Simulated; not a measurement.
# Sc3SnB (element-swapped structure): how the settings move a single-point run

Question: which choices in the input matter for Sc3SnB (element-swapped structure)?

Program: an electronic-structure code. Level of theory: reference: DFT r2SCAN, plane waves, PAW, scalar-relativistic, no spin polarisation. These are calculated values, not measurements.

## Step 1: The system as given

Symmetry: Pm-3m, No. 221, cubic system. The conventional cell has a = 4.570 Å, b = 4.570 Å, c = 4.570 Å, α = 90.00°, β = 90.00°, γ = 90.00°. Sn (site symmetry m-3m) has 12 Sc at 3.23 Å as nearest neighbours. B (site symmetry m-3m) is surrounded by 6 Sc at 2.29 Å. Sc (site symmetry 4/mmm) is surrounded by 2 B at 2.29 Å.

Coordinates:

```xyz
5
Lattice="4.5701 0.0000 0.0000 0.0000 4.5701 0.0000 0.0000 0.0000 4.5701" Properties=species:S:1:pos:R:3 pbc="T T T"
Sn    0.0000    0.0000    0.0000
B     2.2850    2.2850    2.2850
Sc    0.0000    2.2850    2.2850
Sc    2.2850    0.0000    2.2850
Sc    2.2850    2.2850    0.0000
```

## Step 2: The reference run

Contents of input.yaml:

```yaml
crystal:
  lattice:
    - [4.570091, 0.0, 0.0]
    - [0.0, 4.570091, 0.0]
    - [0.0, 0.0, 4.570091]
  atoms:
    - { symbol: Sn, position: [0.0, 0.0, 0.0] }
    - { symbol: B, position: [0.5, 0.5, 0.5] }
    - { symbol: Sc, position: [0.0, 0.5, 0.5] }
    - { symbol: Sc, position: [0.5, 0.0, 0.5] }
    - { symbol: Sc, position: [0.5, 0.5, 0.0] }
  symmetry: { tolerance: 0.0003 }
kpoints:
  mp_grid: { grid: [4, 4, 4], shift: [0, 0, 0] }
magnetization:
  spin_polarized: false
scf:
  occupations: { method: fermi_dirac }
hamiltonian:
  pseudopotentials: { kind: paw }
  xc: r2scan
basis:
  ecutwfc: 500
output:
  forces: true
  stress: true
  eigenvalues: true
```

Command:

```sh
> dft run input.yaml --threads 1 --pin off --max-ram 2560MiB --backend cpu --events-out ev --progress --plain --runs-dir out
```

Log, cut to the lines that bear on the results:

```text
Warning: RAYON_NUM_THREADS=1 ignored (pool sized by the plan → 1); use --threads N
[...]
Pseudopotentials: kind: paw
Pseudopotential: Sn, paw, valence charge 14, recommended cutoff 500 eV (meta_gga), Sn.paw
Pseudopotential: B, paw, valence charge 3, recommended cutoff 500 eV (meta_gga), B.paw
Pseudopotential: Sc, paw, valence charge 11, recommended cutoff 500 eV (meta_gga), Sc.paw
Functional definition: r2SCAN
[...]
Crystal: 5 atoms, lattice volume = 95.450 Å³
Basis set: ecut = 500 eV, 2469 PW (Γ), exchange–correlation on 144×144×144 points (64 copies of the dense FFT grid, shifted against one another)
Bands: 30, of which v1, the nominal top of the filled ones, is band 25 counted from 1 (24 counted from 0)
Symmetry: 48 space group operations
Space group: Pm-3m (ITA 221), of the structure as read, at distance tolerance 1.4e-3 Å
k-points: 10 of 64
[...]
SCF iter   1: F=—  HF=-12620.298601 eV  |F-HF|=—  |Δ(HF+E_count)|=         —  Δρ=1.02e-2  dr2=1.19e-1  dr2_τ=1.41e-1  ethr=1.77e-3  ⟨swp⟩=5.1  Hψ=1168  notcnv=0
[...]
SCF iter   7: F=-12620.387661 eV  HF=-12620.387661 eV  |F-HF|=2.59e-8  |Δ(HF+E_count)|=   2.71e-7  Δρ=7.09e-6  dr2=4.63e-8  dr2_τ=1.91e-9  ethr=2.00e-10  ⟨swp⟩=6.3  Hψ=1160  notcnv=0
[...]
SCF converged after 7 iterations
Free energy (F): -12620.387661 eV
[...]
E sigma→0 (E₀):  -12620.362327 eV
Entropy (-TS):   -0.050667 eV (-10.133 meV/atom)
Fermi energy:    10.932360 eV
[...]
--- Forces (eV/Å), atoms counted from 1 ---
  atom   1  Sn    -0.00000000    -0.00000000    -0.00000000
  atom   2  B      0.00000000     0.00000000     0.00000000
  atom   3  Sc     0.00000000    -0.00000000    -0.00000000
  atom   4  Sc    -0.00000000    -0.00000000     0.00000000
  atom   5  Sc     0.00000000    -0.00000000    -0.00000000
[...]
--- Stress (GPa, compression-positive) ---
        4.982359      -0.000000      -0.000000
        0.000000       4.982359       0.000000
       -0.000000       0.000000       4.982359
  P = ⅓ Tr σ = 4.9824 GPa (49.824 kbar)
--- Band table (eV; the first three rows and the last of 10) ---
[...]
```

Wall time 5.6 s (1 thread of Arm Neoverse V2, shared host); peak memory 0.57 GiB.

## Step 3: Changing settings: symmetry.detect false, occupations.method gaussian, occupations.width 0.15, ecutwfc 600 eV, tolerance left out

input.yaml: that of step 2 with these lines changed.

```diff
@@ -11,3 +11,3 @@
     - { symbol: Sc, position: [0.5, 0.5, 0.0] }
-  symmetry: { tolerance: 0.0003 }
+  symmetry: { detect: false }
 kpoints:
@@ -17,3 +17,3 @@
 scf:
-  occupations: { method: fermi_dirac }
+  occupations: { method: gaussian, width: 0.15 }
 hamiltonian:
@@ -22,3 +22,3 @@
 basis:
-  ecutwfc: 500
+  ecutwfc: "600 eV"
 output:
```

Command:

```sh
> dft run input.yaml --threads 1 --pin off --max-ram 2560MiB --backend cpu --events-out ev --progress --plain --runs-dir out
```

Log, cut to the lines that bear on the results:

```text
Warning: RAYON_NUM_THREADS=1 ignored (pool sized by the plan → 1); use --threads N
[...]
[... 5 set-up lines as earlier in the session ...]
[...]
Crystal: 5 atoms, lattice volume = 95.450 Å³
Basis set: ecut = 600 eV, 3191 PW (Γ), exchange–correlation on 160×160×160 points (64 copies of the dense FFT grid, shifted against one another)
Bands: 30, of which v1, the nominal top of the filled ones, is band 25 counted from 1 (24 counted from 0)
Symmetry: 1 space group operations
k-points: 36 of 64 (time reversal used)
[...]
SCF iter   1: F=—  HF=-12620.289371 eV  |F-HF|=—  |Δ(HF+E_count)|=         —  Δρ=1.06e-2  dr2=1.28e-1  dr2_τ=1.43e-1  ethr=1.77e-3  ⟨swp⟩=5.5  Hψ=4140  notcnv=0
[...]
SCF iter   7: F=-12620.376647 eV  HF=-12620.376647 eV  |F-HF|=5.26e-8  |Δ(HF+E_count)|=   4.45e-7  Δρ=8.59e-6  dr2=7.63e-8  dr2_τ=2.37e-9  ethr=2.00e-10  ⟨swp⟩=9.2  Hψ=4593  notcnv=0
[...]
SCF converged after 7 iterations
Free energy (F): -12620.376647 eV
[...]
E sigma→0 (E₀):  -12620.368241 eV
Entropy (-TS):   -0.016814 eV (-3.363 meV/atom)
Fermi energy:    10.908920 eV
[...]
--- Forces (eV/Å), atoms counted from 1 ---
  atom   1  Sn     0.00000000    -0.00000001     0.00000003
  atom   2  B     -0.00000025     0.00000001     0.00000008
  atom   3  Sc     0.00000021     0.00000000     0.00000006
  atom   4  Sc    -0.00000012    -0.00000006     0.00000004
  atom   5  Sc    -0.00000014     0.00000001    -0.00000010
[...]
--- Stress (GPa, compression-positive) ---
        5.009394       0.000002       0.000001
        0.000002       5.009396       0.000000
        0.000001       0.000000       5.009386
  P = ⅓ Tr σ = 5.0094 GPa (50.094 kbar)
--- Band table (eV; the first three rows and the last of 36) ---
[...]
```

Run time: 33 s. Hardware: 1 thread of Arm Neoverse V2, shared host; peak memory 0.65 GiB.

Changing the use of symmetry, smearing and cutoff moves the energy by -1.2 meV/atom (σ→0 values). More than one kind of setting changed, and this run alone doesn't tell their shares apart. Cost: 33 s against 5.6 s.

## Step 4: Changing settings: mp_grid.grid [3, 3, 3], xc_grid 4

input.yaml: that of step 2 with these lines changed.

```diff
@@ -13,3 +13,3 @@
 kpoints:
-  mp_grid: { grid: [4, 4, 4], shift: [0, 0, 0] }
+  mp_grid: { grid: [3, 3, 3], shift: [0, 0, 0] }
 magnetization:
@@ -23,2 +23,3 @@
   ecutwfc: 500
+  xc_grid: 4
 output:
```

Command:

```sh
> dft run input.yaml --threads 1 --pin off --max-ram 2560MiB --backend cpu --events-out ev --progress --plain --runs-dir out
```

Log, cut to the lines that bear on the results:

```text
Warning: RAYON_NUM_THREADS=1 ignored (pool sized by the plan → 1); use --threads N
[...]
[... 5 set-up lines as earlier in the session ...]
[...]
Crystal: 5 atoms, lattice volume = 95.450 Å³
Basis set: ecut = 500 eV, 2469 PW (Γ), exchange–correlation on 144×144×144 points (64 copies of the dense FFT grid, shifted against one another)
Bands: 30, of which v1, the nominal top of the filled ones, is band 25 counted from 1 (24 counted from 0)
[... 2 set-up lines as earlier in the session ...]
k-points: 4 of 27
[...]
SCF iter   1: F=—  HF=-12620.283040 eV  |F-HF|=—  |Δ(HF+E_count)|=         —  Δρ=1.08e-2  dr2=1.41e-1  dr2_τ=1.46e-1  ethr=1.77e-3  ⟨swp⟩=5.2  Hψ=465  notcnv=0
[...]
SCF iter   8: F=-12620.369611 eV  HF=-12620.369611 eV  |F-HF|=2.70e-9  |Δ(HF+E_count)|=   1.23e-7  Δρ=3.00e-6  dr2=1.05e-8  dr2_τ=2.48e-10  ethr=2.00e-10  ⟨swp⟩=5.8  Hψ=430  notcnv=0
[...]
SCF converged after 8 iterations
Free energy (F): -12620.369611 eV
[...]
E sigma→0 (E₀):  -12620.352414 eV
Entropy (-TS):   -0.034393 eV (-6.879 meV/atom)
Fermi energy:    10.946197 eV
[...]
--- Forces (eV/Å), atoms counted from 1 ---
  atom   1  Sn    -0.00000000    -0.00000000    -0.00000000
  atom   2  B      0.00000000    -0.00000000    -0.00000000
  atom   3  Sc     0.00000000    -0.00000000     0.00000000
  atom   4  Sc     0.00000000    -0.00000000     0.00000000
  atom   5  Sc     0.00000000     0.00000000     0.00000000
[...]
--- Stress (GPa, compression-positive) ---
        5.185414      -0.000000       0.000000
        0.000000       5.185414       0.000000
       -0.000000       0.000000       5.185414
  P = ⅓ Tr σ = 5.1854 GPa (51.854 kbar)
--- Band table (eV) ---
[...]
```

Run time: 3.5 s. Hardware: 1 thread of Arm Neoverse V2, shared host; peak memory 0.52 GiB.

Changing the k-point mesh moves the energy by +3.6 meV/atom. Sampling errors of the energy have no fixed sign. Cost: 8 SCF cycles against 7, 3.5 s against 5.6 s. The variant is not converged in its settings.

## Step 5: Changed: starting moments, spin_polarized true, hubbard.sites [{species: Sc, l: d, u_eff: 4.0}], hubbard.double_counting fll

Contents of input.yaml:

```yaml
crystal:
  lattice:
    - [4.570091, 0.0, 0.0]
    - [0.0, 4.570091, 0.0]
    - [0.0, 0.0, 4.570091]
  atoms:
    - { symbol: Sn, position: [0.0, 0.0, 0.0], spin: 1.0 }
    - { symbol: B, position: [0.5, 0.5, 0.5], spin: 2.0 }
    - { symbol: Sc, position: [0.0, 0.5, 0.5], spin: -1.0 }
    - { symbol: Sc, position: [0.5, 0.0, 0.5], spin: 0.5 }
    - { symbol: Sc, position: [0.5, 0.5, 0.0], spin: 4.0 }
  symmetry: { tolerance: 0.0003 }
kpoints:
  mp_grid: { grid: [4, 4, 4], shift: [0, 0, 0] }
magnetization:
  spin_polarized: true
scf:
  occupations: { method: fermi_dirac }
hamiltonian:
  pseudopotentials: { kind: paw }
  xc: r2scan
  hubbard: { sites: [{ species: Sc, l: d, u_eff: 4.0 }], double_counting: fll }
basis:
  ecutwfc: 500
output:
  forces: true
  stress: true
  eigenvalues: true
```

Command:

```sh
> dft run input.yaml --threads 1 --pin off --max-ram 2560MiB --backend cpu --events-out ev --progress --plain --runs-dir out
```

Log, cut to the lines that bear on the results:

```text
Warning: where an SCF of this run starts from atoms to list the orders of its open shells, B (site 1, from 0) starts with 1.00 μB on its 2p shell, in the place of the 2.00 μB that the deck gives it: its open shells can hold no more by Hund's first rule. To start from spheres of the given [...]
Warning: RAYON_NUM_THREADS=1 ignored (pool sized by the plan → 1); use --threads N
Sn: projections on atomic orbitals take those of the free atom [Kr] 4d10 5s2 5p2, of charge +0.00 (hamiltonian.pseudopotentials.projection_atoms); the dataset's partial waves leave at most 5.0e-6 of an orbital's norm unspanned inside its sphere
B: projections on atomic orbitals take those of the free atom [He] 2s2 2p1, of charge +0.00 (hamiltonian.pseudopotentials.projection_atoms); the dataset's partial waves leave at most 3.0e-9 of an orbital's norm unspanned inside its sphere
Sc: projections on atomic orbitals take those of the free atom [Ne] 3s2 3p6 3d1 4s2, of charge +0.00 (hamiltonian.pseudopotentials.projection_atoms); the dataset's partial waves leave at most 3.7e-7 of an orbital's norm unspanned inside its sphere
[...]
[... 1 set-up line as earlier in the session ...]
[...]
WARN: the starting moments were not kept: the SCF closed with an absolute magnetisation of 5.5e-5 μB, where they sum to 8.5 μB in size (5 sites). That is at most 0.1 of that sum. Measured as dr2_m measures the in/out step, that magnetisation stands 1.3e-10 eV from none, at or under the [...]
SCF converged after 21 iterations
Magnetization: 0.0000 μB (25.0000 up, 25.0000 down)
Absolute magnetization: 0.0001 μB (∫|ρ↑−ρ↓|, with the PAW one-centre terms)
Spin contamination: 0.0000 ħ² per cell (⟨S²⟩ above its minimum at these occupations)
Per-site moments (μB) at R_I (Å): [(-3.311042753914013e-6, 1.333011213905089), (-5.753489395646468e-6, 0.94258126875), (7.058473072966651e-7, 0.94258126875), (2.7238927803580924e-6, 0.94258126875), (2.5664430614786854e-6, 0.94258126875)]
Free energy (F): -12612.150257 eV
[...]
E sigma→0 (E₀):  -12612.141693 eV
Entropy (-TS):   -0.017128 eV (-3.426 meV/atom)
Fermi energy:    11.964062 eV
[...]
--- Forces (eV/Å), atoms counted from 1 ---
  atom   1  Sn     0.00000000     0.00000000     0.00000000
  atom   2  B      0.00000000     0.00000000     0.00000000
  atom   3  Sc     0.00000000     0.00000000     0.00000000
  atom   4  Sc    -0.00000000     0.00000000     0.00000000
  atom   5  Sc    -0.00000000     0.00000000     0.00000000
[...]
--- Stress (GPa, compression-positive) ---
       10.633219       0.000000       0.000000
        0.000000      10.633222       0.000000
        0.000000       0.000000      10.633211
  P = ⅓ Tr σ = 10.6332 GPa (106.332 kbar)
--- Band table (eV; the first three rows and the last of 54) ---
[...]
Occupation matrices written to <dir>
```

Wall time 3 min (1 thread of Arm Neoverse V2, shared host); peak memory 0.82 GiB.

Changing the spin polarisation and Hubbard U moves the energy by +1.65 eV/atom, and the pressure goes from 5.0 to 10.6 GPa. The U term adds an energy of its own, so the shift says nothing about which run is better. Cost: 21 SCF cycles against 7, 3 min against 5.6 s.

## Step 6: Changing settings: symmetry.detect false, mp_grid.shift [0.5, 0.5, 0.5], occupations.width 0.3, tolerance left out

input.yaml: that of step 2 with these lines changed.

```diff
@@ -11,5 +11,5 @@
     - { symbol: Sc, position: [0.5, 0.5, 0.0] }
-  symmetry: { tolerance: 0.0003 }
+  symmetry: { detect: false }
 kpoints:
-  mp_grid: { grid: [4, 4, 4], shift: [0, 0, 0] }
+  mp_grid: { grid: [4, 4, 4], shift: [0.5, 0.5, 0.5] }
 magnetization:
@@ -17,3 +17,3 @@
 scf:
-  occupations: { method: fermi_dirac }
+  occupations: { method: fermi_dirac, width: 0.3 }
 hamiltonian:
@@ -27 +27,5 @@
   eigenvalues: true
+  write_density: true
+  write_potential: true
+  elf: true
+  volumetric_format: npy
```

Command:

```sh
> dft run input.yaml --threads 1 --pin off --max-ram 2560MiB --backend cpu --events-out ev --progress --plain --runs-dir out
```

Log, cut to the lines that bear on the results:

```text
Warning: RAYON_NUM_THREADS=1 ignored (pool sized by the plan → 1); use --threads N
band count auto-derived: 34 (N_el = 50.0; filled up to band 25; 30 by the electrons, moments and atoms)
[...]
[... 5 set-up lines as earlier in the session ...]
[...]
Crystal: 5 atoms, lattice volume = 95.450 Å³
Basis set: ecut = 500 eV, 2469 PW (Γ), exchange–correlation on 144×144×144 points (64 copies of the dense FFT grid, shifted against one another)
Bands: 34, of which v1, the nominal top of the filled ones, is band 25 counted from 1 (24 counted from 0)
[... 1 set-up line as earlier in the session ...]
k-points: 32 of 64 (time reversal used)
[...]
SCF iter   7: F=-12620.653766 eV  HF=-12620.653766 eV  |F-HF|=1.04e-8  |Δ(HF+E_count)|=   9.39e-8  Δρ=5.66e-6  dr2=3.81e-8  dr2_τ=1.26e-9  ethr=2.00e-10  ⟨swp⟩=8.1  Hψ=6870  notcnv=0
[...]
SCF converged after 7 iterations
Free energy (F): -12620.653766 eV
[...]
E sigma→0 (E₀):  -12620.338657 eV
Entropy (-TS):   -0.630218 eV (-126.044 meV/atom)
Fermi energy:    11.068733 eV
[...]
--- Forces (eV/Å), atoms counted from 1 ---
  atom   1  Sn    -0.00000001    -0.00000001     0.00000001
  atom   2  B      0.00000003    -0.00000004    -0.00000005
  atom   3  Sc    -0.00000000    -0.00000002    -0.00000001
  atom   4  Sc     0.00000002    -0.00000001    -0.00000002
  atom   5  Sc    -0.00000001    -0.00000005     0.00000002
[...]
--- Stress (GPa, compression-positive) ---
        5.046426      -0.000000       0.000000
       -0.000000       5.046460       0.000000
        0.000000       0.000000       5.046466
  P = ⅓ Tr σ = 5.0465 GPa (50.465 kbar)
--- Band table (eV; the first three rows and the last of 32) ---
[...]
```

It took 29 s on 1 thread of Arm Neoverse V2, shared host; peak memory 0.54 GiB.

Changing the use of symmetry, k-point mesh and smearing moves the energy by +4.7 meV/atom (σ→0 values), and a gap of 0.41 eV opens on the mesh. More than one kind of setting changed, and this run alone doesn't tell their shares apart. A gap read on a mesh depends on which points the mesh holds, and a coarse mesh shifts the density too. These settings are too coarse to quote as the system's properties.

## Step 7: Comparison

```tsv
run	ending	energy change	pressure (GPa)	gap (eV)	force (eV/Å)	cycles	time
reference	converged	0	5.0	0.00	0.00	7	5.6 s
1: symmetry.detect false, occupations.method gaussian, occupations.width 0.15, ecutwfc 600 eV, tolerance left out	converged	-1.2 meV/atom (σ→0)	5.0	0.00	0.00	7	33 s
2: mp_grid.grid [3, 3, 3], xc_grid 4	converged	+3.6 meV/atom	5.2	0.00	0.00	8	3.5 s
3: starting moments, spin_polarized true, hubbard.sites [{species: Sc, l: d, u_eff: 4.0}], hubbard.double_counting fll	converged	+1.65 eV/atom (U changed: no physical gain or loss)	10.6	0.00	0.00	21	3 min
4: symmetry.detect false, mp_grid.shift [0.5, 0.5, 0.5], occupations.width 0.3, tolerance left out	converged	+4.7 meV/atom (σ→0)	5.0	0.41	0.00	7	29 s
```

Times don't compare one to one where runs were asked for different outputs or read a saved state (see the inputs); cycles may leave out searches for a lower state.

Residual by cycle in the longest SCF loop of each run; runs are numbered as in the table. The quantity is the density residual dr2, in eV.

```tsv
cycle	reference	run 1	run 2	run 3	run 4
1	0.119	0.128	0.141	15.5	0.0656
3	0.00191	0.00194	0.00153	0.431	0.00143
5	2.4e-5	2.9e-5	1.8e-5	0.0859	1.9e-5
6	2.5e-7	3.4e-7	1.1e-6	0.0212	2.3e-7
8	-	-	1.0e-8	0.0103	-
10	-	-	-	0.00182	-
12	-	-	-	1.5e-4	-
14	-	-	-	2.8e-6	-
16	-	-	-	1.2e-7	-
17	-	-	-	6.3e-8	-
19	-	-	-	3.1e-9	-
21	-	-	-	1.2e-10	-
```

A changed U is a change of model: its shifts are not errors of convergence.

Caveats on the reference run: its mesh is coarse for a cell with so small a gap or none; the structure is made up and not relaxed.
